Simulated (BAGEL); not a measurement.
# singlet GeSiH4F+, step by step

We compute the energy (singlet GeSiH4F+, HF/cc-pVDZ), then a single-point energy (doublet GeSiH4F, NEVPT2(3,3)/cc-pVDZ), then a single-point energy (doublet GeSiH4F, CASPT2(3,3)/cc-pVDZ) of FGeH4Si. 

The results are computed with BAGEL 1.2.2.

## Step 1: The system as given

GeSiH4F+: 7 atoms, total charge +1, spin state singlet. SMILES of the parent species: `F[SiH][GeH3]`. The Si2–H4 distance was set to 1.718 Å, away from the relaxed value. That shape belongs to the parent species and isn't relaxed for this state.

Bond lengths: F1–Si2 1.610 Å, Si2–Ge3 2.386 Å, Ge3–H5 1.538 Å, Ge3–H6 1.535 Å, Ge3–H7 1.540 Å. Angles: F1–Si2–Ge3 110.1°, Si2–Ge3–H5 107.6°, Si2–Ge3–H6 109.9°, Si2–Ge3–H7 112.2°, H5–Ge3–H6 109.0°, H5–Ge3–H7 109.1°, H6–Ge3–H7 109.0°. A long bond or contact: Si2–H4 1.718 Å.

## Step 2: The energy at HF/cc-pVDZ (density fitting with svp-jkfit) (run 1)

File hf.json:

```json
{ "bagel": [

{
  "title": "molecule",
  "basis": "cc-pvdz.json",
  "df_basis": "svp-jkfit",
  "angstrom": true,
  "geometry": [
    { "atom": "F", "xyz": [   -0.911431,   -1.644904,    1.550813 ] },
    { "atom": "Si", "xyz": [   -0.963631,   -0.987804,    0.081913 ] },
    { "atom": "Ge", "xyz": [    0.250569,    1.066096,    0.059713 ] },
    { "atom": "H", "xyz": [   -0.325400,   -2.158700,   -1.001700 ] },
    { "atom": "H", "xyz": [    0.206469,    1.617896,   -1.374687 ] },
    { "atom": "H", "xyz": [   -0.414231,    2.077396,    1.004413 ] },
    { "atom": "H", "xyz": [    1.719469,    0.878196,    0.481713 ] }
  ]
},
{
  "title": "hf",
  "charge": 1
},
{
  "title": "print",
  "file": "orbitals.molden",
  "orbitals": true
}

]}
```

The basis set cc-pVDZ is read from a file made from the Basis Set Exchange's data (not shown).

The run is started by

```sh
$ BAGEL_NUM_THREADS=1 BAGEL hf.json > hf.out
```

What it wrote:

```text
* using 1 threads per process

  ===============================================================
  ===============================================================

  *** Geometry ***

  { "atom" : "F", "xyz" : [     -1.722355,     -3.108418,      2.930612 ] },
  { "atom" : "Si", "xyz" : [     -1.820999,     -1.866679,      0.154793 ] },
  { "atom" : "Ge", "xyz" : [      0.473507,      2.014629,      0.112841 ] },
  { "atom" : "H", "xyz" : [     -0.614917,     -4.079352,     -1.892939 ] },
  { "atom" : "H", "xyz" : [      0.390170,      3.057380,     -2.597782 ] },
  { "atom" : "H", "xyz" : [     -0.782783,      3.925709,      1.898065 ] },
  { "atom" : "H", "xyz" : [      3.249325,      1.659550,      0.910306 ] },

  Number of auxiliary basis functions:      543

  Since a DF basis is specified, we compute 2- and 3-index integrals:
    o Being stored without compression. Storage requirement is 0.027 GB

  Number of basis functions:       79
  Number of electrons      :       59

    * METHOD: MOLECULE                             0.35

  *** RHF ***

  === Nuclear Repulsion ===
   242.3593685834

      * DIIS with orbital gradients will be used.

  === RHF iteration (cc-pvdz.json) ===
      0      -2465.55912800          0.01339675           0.10
      1      -2465.65983943          0.00987793           0.09
      2      -2465.72563584          0.00130007           0.09
      3      -2465.72748484          0.00027900           0.09
      4      -2465.72756140          0.00007429           0.09
      5      -2465.72756980          0.00002175           0.09
      6      -2465.72757051          0.00000533           0.09
      7      -2465.72757056          0.00000162           0.09
      8      -2465.72757056          0.00000077           0.09
      9      -2465.72757056          0.00000033           0.09
     10      -2465.72757057          0.00000013           0.09
     11      -2465.72757057          0.00000005           0.09
     12      -2465.72757057          0.00000002           0.09
     13      -2465.72757057          0.00000001           0.09
    * SCF iteration converged.

    * Permanent dipole moment:
           (    0.944509,     0.683016,     1.015483) a.u.

    * METHOD: HF                                   1.52

    * METHOD: PRINT                                0.02

  ===============================================================
```

Wall time 2 s (1 thread of Arm Neoverse V1, shared host); peak memory 0.15 GiB.

## Step 3: Doublet neutral GeSiH4F: the energy at NEVPT2(3,3)/cc-pVDZ (density fitting with svp-jkfit) (run 2)

File calc.json:

```json
{ "bagel" : [

{
  "title" : "molecule",
  "basis" : "cc-pvdz.json",
  "df_basis" : "svp-jkfit",
  "angstrom" : true,
  "geometry" : [
    { "atom" : "F", "xyz" : [   -0.911431,   -1.644904,    1.550813 ] },
    { "atom" : "Si", "xyz" : [   -0.963631,   -0.987804,    0.081913 ] },
    { "atom" : "Ge", "xyz" : [    0.250569,    1.066096,    0.059713 ] },
    { "atom" : "H", "xyz" : [   -0.325400,   -2.158700,   -1.001700 ] },
    { "atom" : "H", "xyz" : [    0.206469,    1.617896,   -1.374687 ] },
    { "atom" : "H", "xyz" : [   -0.414231,    2.077396,    1.004413 ] },
    { "atom" : "H", "xyz" : [    1.719469,    0.878196,    0.481713 ] }
  ]
},
{
  "title" : "hf",
  "charge" : 1
},
{
  "title" : "casscf",
  "nstate" : 1,
  "nact" : 3,
  "nclosed" : 28,
  "nspin" : 1,
  "active" : [26, 30, 32],
  "maxiter" : 200,
  "natocc" : true
},
{
  "title" : "nevpt2",
  "nstate" : 1,
  "nact" : 3,
  "nclosed" : 28,
  "nspin" : 1,
  "active" : [26, 30, 32],
  "maxiter" : 200,
  "natocc" : true,
  "ncore" : 15
},
{
  "title" : "print",
  "file" : "orbitals.molden",
  "orbitals" : true
}

]}
```

The basis set cc-pVDZ is read from a file made from the Basis Set Exchange's data (not shown).

The run is started by

```sh
$ BAGEL_NUM_THREADS=1 BAGEL calc.json > calc.out
```

What it wrote:

```text
* using 1 threads per process

  ===============================================================
  ===============================================================

  *** Geometry ***

  { "atom" : "F", "xyz" : [     -1.722355,     -3.108418,      2.930612 ] },
  { "atom" : "Si", "xyz" : [     -1.820999,     -1.866679,      0.154793 ] },
  { "atom" : "Ge", "xyz" : [      0.473507,      2.014629,      0.112841 ] },
  { "atom" : "H", "xyz" : [     -0.614917,     -4.079352,     -1.892939 ] },
  { "atom" : "H", "xyz" : [      0.390170,      3.057380,     -2.597782 ] },
  { "atom" : "H", "xyz" : [     -0.782783,      3.925709,      1.898065 ] },
  { "atom" : "H", "xyz" : [      3.249325,      1.659550,      0.910306 ] },

  Number of auxiliary basis functions:      543

  Since a DF basis is specified, we compute 2- and 3-index integrals:
    o Being stored without compression. Storage requirement is 0.027 GB

  Number of basis functions:       79
  Number of electrons      :       59

    * METHOD: MOLECULE                             0.33

  *** RHF ***

  === Nuclear Repulsion ===
   242.3593685834

      * DIIS with orbital gradients will be used.

  === RHF iteration (cc-pvdz.json) ===
      0      -2465.55912800          0.01339675           0.10
      1      -2465.65983943          0.00987793           0.09
      2      -2465.72563584          0.00130007           0.09
      3      -2465.72748484          0.00027900           0.10
      4      -2465.72756140          0.00007429           0.09
      5      -2465.72756980          0.00002175           0.10
      6      -2465.72757051          0.00000533           0.09
      7      -2465.72757056          0.00000162           0.09
      8      -2465.72757056          0.00000077           0.09
      9      -2465.72757056          0.00000033           0.09
     10      -2465.72757057          0.00000013           0.09
     11      -2465.72757057          0.00000005           0.09
     12      -2465.72757057          0.00000002           0.09
     13      -2465.72757057          0.00000001           0.09
    * SCF iteration converged.

    * Permanent dipole moment:
           (    0.944509,     0.683016,     1.015483) a.u.

    * METHOD: HF                                   1.58

  ---------------------------
      CASSCF calculation
  ---------------------------

    ==== Active orbitals : =====
         Orbital 26
         Orbital 30
         Orbital 32
    ============================

    * nstate   :      1
    * nclosed  :     28
    * nact     :      3
    * nvirt    :     48
  === CASSCF iteration (cc-pvdz.json) ===

    * Using the second-order algorithm

      0  0     -2465.99996095     1.05e-02      0.03

      1  0     -2466.02902159     5.15e-04      0.51

      2  0     -2466.04356565     9.21e-04      0.39

      3  0     -2466.04475479     9.48e-05      0.47

      4  0     -2466.04477095     2.69e-05      0.43

      5  0     -2466.04477153     8.15e-06      0.45

      6  0     -2466.04477158     2.56e-06      0.44

      7  0     -2466.04477158     8.36e-07      0.47

      8  0     -2466.04477158     2.83e-07      0.45

      9  0     -2466.04477158     9.82e-08      0.45

     10  0     -2466.04477158     3.45e-08      0.41

     11  0     -2466.04477158     1.22e-08      0.40

     12  0     -2466.04477158     4.32e-09      0.37

    * Second-order optimization converged. *

     guess   0:   closed 1..                  open .1.

  === FCI iteration ===

      0  0     -2466.02662471     4.58e-02      0.00
      1  0     -2466.04472100     1.92e-03      0.00
      2  0     -2466.04476930     3.80e-04      0.00
      3  0     -2466.04477153     4.99e-05      0.00
      4  0     -2466.04477158     5.84e-06      0.00
      5  0     -2466.04477158     1.03e-06      0.00
      6  0     -2466.04477158     1.15e-08      0.00
      7  0 *   -2466.04477158     8.22e-16      0.00

     * ci vector, state   0, <S^2> = 0.7500
       2a.    -0.9912993522
       .a2    -0.1190770268

    * METHOD: CASSCF                               5.46

    * freezing 15 orbitals

  === DF-NEVPT2 calculation ===

    * 3-index integral transformation done
    * assembly done

      NEVPT2 correlation energy:   -0.3708004131      0.16

          (+0)     -0.3143693664
          (+0)'    -0.0071265528
          (+1)     -0.0143199290
          (+1)'    -0.0001607116
          (+2)     -0.0003700178
          (-1)     -0.0216132043
          (-1)'    -0.0020604967
          (-2)     -0.0107801345

      NEVPT2 total energy:       -2466.4155719940

    * METHOD: NEVPT2                               0.32

    * METHOD: PRINT                                0.02

  ===============================================================
```

It took 8.1 s on 1 thread of Arm Neoverse V1, shared host; peak memory 0.15 GiB.

## Step 4: Doublet neutral GeSiH4F: a single-point energy at CASPT2(3,3)/cc-pVDZ (density fitting with svp-jkfit) (run 3)

File job.json:

```json
{ "bagel" : [

{
  "title" : "molecule",
  "basis" : "cc-pvdz.json",
  "df_basis" : "svp-jkfit",
  "angstrom" : true,
  "geometry" : [
    { "atom" : "F", "xyz" : [   -0.911431,   -1.644904,    1.550813 ] },
    { "atom" : "Si", "xyz" : [   -0.963631,   -0.987804,    0.081913 ] },
    { "atom" : "Ge", "xyz" : [    0.250569,    1.066096,    0.059713 ] },
    { "atom" : "H", "xyz" : [   -0.325400,   -2.158700,   -1.001700 ] },
    { "atom" : "H", "xyz" : [    0.206469,    1.617896,   -1.374687 ] },
    { "atom" : "H", "xyz" : [   -0.414231,    2.077396,    1.004413 ] },
    { "atom" : "H", "xyz" : [    1.719469,    0.878196,    0.481713 ] }
  ]
},
{ "title" : "hf", "charge" : 1 },
{ "title" : "casscf", "nstate" : 1, "nact" : 3, "nclosed" : 28, "nspin" : 1, "active" : [26, 30, 32], "maxiter" : 200, "natocc" : true },
{ "title" : "print", "file" : "orbitals.molden", "orbitals" : true },
{ "title" : "smith", "method" : "caspt2", "ms" : true, "xms" : true, "sssr" : true, "shift" : 0.2, "shift_imag" : true, "ncore" : 15 }

]}
```

The basis set cc-pVDZ is read from a file made from the Basis Set Exchange's data (not shown).

The run is started by

```sh
$ BAGEL_NUM_THREADS=1 BAGEL job.json > job.out
```

What it wrote:

```text
* using 1 threads per process

  ===============================================================
  ===============================================================

  *** Geometry ***

  { "atom" : "F", "xyz" : [     -1.722355,     -3.108418,      2.930612 ] },
  { "atom" : "Si", "xyz" : [     -1.820999,     -1.866679,      0.154793 ] },
  { "atom" : "Ge", "xyz" : [      0.473507,      2.014629,      0.112841 ] },
  { "atom" : "H", "xyz" : [     -0.614917,     -4.079352,     -1.892939 ] },
  { "atom" : "H", "xyz" : [      0.390170,      3.057380,     -2.597782 ] },
  { "atom" : "H", "xyz" : [     -0.782783,      3.925709,      1.898065 ] },
  { "atom" : "H", "xyz" : [      3.249325,      1.659550,      0.910306 ] },

  Number of auxiliary basis functions:      543

  Since a DF basis is specified, we compute 2- and 3-index integrals:
    o Being stored without compression. Storage requirement is 0.027 GB

  Number of basis functions:       79
  Number of electrons      :       59

    * METHOD: MOLECULE                             0.32

  *** RHF ***

  === Nuclear Repulsion ===
   242.3593685834

      * DIIS with orbital gradients will be used.

  === RHF iteration (cc-pvdz.json) ===
      0      -2465.55912800          0.01339675           0.09
      1      -2465.65983943          0.00987793           0.09
      2      -2465.72563584          0.00130007           0.09
      3      -2465.72748484          0.00027900           0.09
      4      -2465.72756140          0.00007429           0.09
      5      -2465.72756980          0.00002175           0.09
      6      -2465.72757051          0.00000533           0.09
      7      -2465.72757056          0.00000162           0.09
      8      -2465.72757056          0.00000077           0.09
      9      -2465.72757056          0.00000033           0.09
     10      -2465.72757057          0.00000013           0.10
     11      -2465.72757057          0.00000005           0.09
     12      -2465.72757057          0.00000002           0.10
     13      -2465.72757057          0.00000001           0.10
    * SCF iteration converged.

    * Permanent dipole moment:
           (    0.944509,     0.683016,     1.015483) a.u.

    * METHOD: HF                                   1.51

  ---------------------------
      CASSCF calculation
  ---------------------------

    ==== Active orbitals : =====
         Orbital 26
         Orbital 30
         Orbital 32
    ============================

    * nstate   :      1
    * nclosed  :     28
    * nact     :      3
    * nvirt    :     48
  === CASSCF iteration (cc-pvdz.json) ===

    * Using the second-order algorithm

      0  0     -2465.99996095     1.05e-02      0.03

      1  0     -2466.02902159     5.15e-04      0.48

      2  0     -2466.04356565     9.21e-04      0.39

      3  0     -2466.04475479     9.48e-05      0.46

      4  0     -2466.04477095     2.69e-05      0.45

      5  0     -2466.04477153     8.15e-06      0.48

      6  0     -2466.04477158     2.56e-06      0.46

      7  0     -2466.04477158     8.36e-07      0.52

      8  0     -2466.04477158     2.83e-07      0.48

      9  0     -2466.04477158     9.82e-08      0.46

     10  0     -2466.04477158     3.45e-08      0.44

     11  0     -2466.04477158     1.22e-08      0.41

     12  0     -2466.04477158     4.32e-09      0.37

    * Second-order optimization converged. *

     guess   0:   closed 1..                  open .1.

  === FCI iteration ===

      0  0     -2466.02662471     4.58e-02      0.00
      1  0     -2466.04472100     1.92e-03      0.00
      2  0     -2466.04476930     3.80e-04      0.00
      3  0     -2466.04477153     4.99e-05      0.00
      4  0     -2466.04477158     5.84e-06      0.00
      5  0     -2466.04477158     1.03e-06      0.00
      6  0     -2466.04477158     1.15e-08      0.00
      7  0 *   -2466.04477158     8.22e-16      0.00

     * ci vector, state   0, <S^2> = 0.7500
       2a.    -0.9912993522
       .a2    -0.1190770268

    * METHOD: CASSCF                               5.64

    * METHOD: PRINT                                0.02

  === SMITH program ===

    * freezing 15 orbitals

    * Approximate memory requirement for SMITH calulation per MPI process:
      o Storage requirement for T-amplitude, lambda, and residual is 0.02 GB
      o Storage requirement for MO integrals is 0.01 GB
    * Calculating and saving rdm4f

    * Zeroth order energy : state  0       -1.0860020397

    * CASPT2 iteration is performed using orthogonal basis

      -------------------------------------------  CASPT2 iteration  ---------------------------------------------------
       #      aibj      arbs      arbi      airj      risj      airs      arst      rist         Etot      error   time
      ------------------------------------------------------------------------------------------------------------------

       0  -0.31416  -0.01341  -0.02331  -0.01599  -0.00056  -0.00680  -0.00195  -0.00014   -0.3763212  0.0012116   0.09
       1  -0.31439  -0.01349  -0.02339  -0.01615  -0.00060  -0.00699  -0.00201  -0.00014   -0.3771695  0.0002452   0.08
       2  -0.31440  -0.01350  -0.02340  -0.01616  -0.00060  -0.00699  -0.00201  -0.00015   -0.3772051  0.0000589   0.08
       3  -0.31440  -0.01350  -0.02340  -0.01616  -0.00061  -0.00699  -0.00201  -0.00015   -0.3772069  0.0000142   0.08
       4  -0.31440  -0.01350  -0.02340  -0.01616  -0.00061  -0.00699  -0.00201  -0.00015   -0.3772071  0.0000030   0.08
       5  -0.31440  -0.01350  -0.02340  -0.01616  -0.00061  -0.00699  -0.00201  -0.00015   -0.3772071  0.0000006   0.08

      ------------------------------------------------------------------------------------------------------------------

    * CASPT2 energy : state  0    -2466.4241926209
        w/o shift correction      -2466.4219786371
        reference weight              0.8896792591

    * METHOD: SMITH                                0.76

  ===============================================================
```

Run time: 8.4 s. Hardware: 1 thread of Arm Neoverse V1, shared host; peak memory 0.18 GiB.

## Step 5: Results

| quantity | value |
| --- | --- |
| run 1, HF/cc-pVDZ: total energy | -2465.72757 Eh |
| run 1, HF/cc-pVDZ: HOMO energy | -17.34 eV |
| run 1, HF/cc-pVDZ: LUMO energy | -7.22 eV |
| run 1, HF/cc-pVDZ: HOMO–LUMO gap | 10.12 eV |
| doublet neutral GeSiH4F, run 2: total energy | -2466.41557 Eh |
| doublet neutral GeSiH4F, run 3: total energy | -2466.42419 Eh |
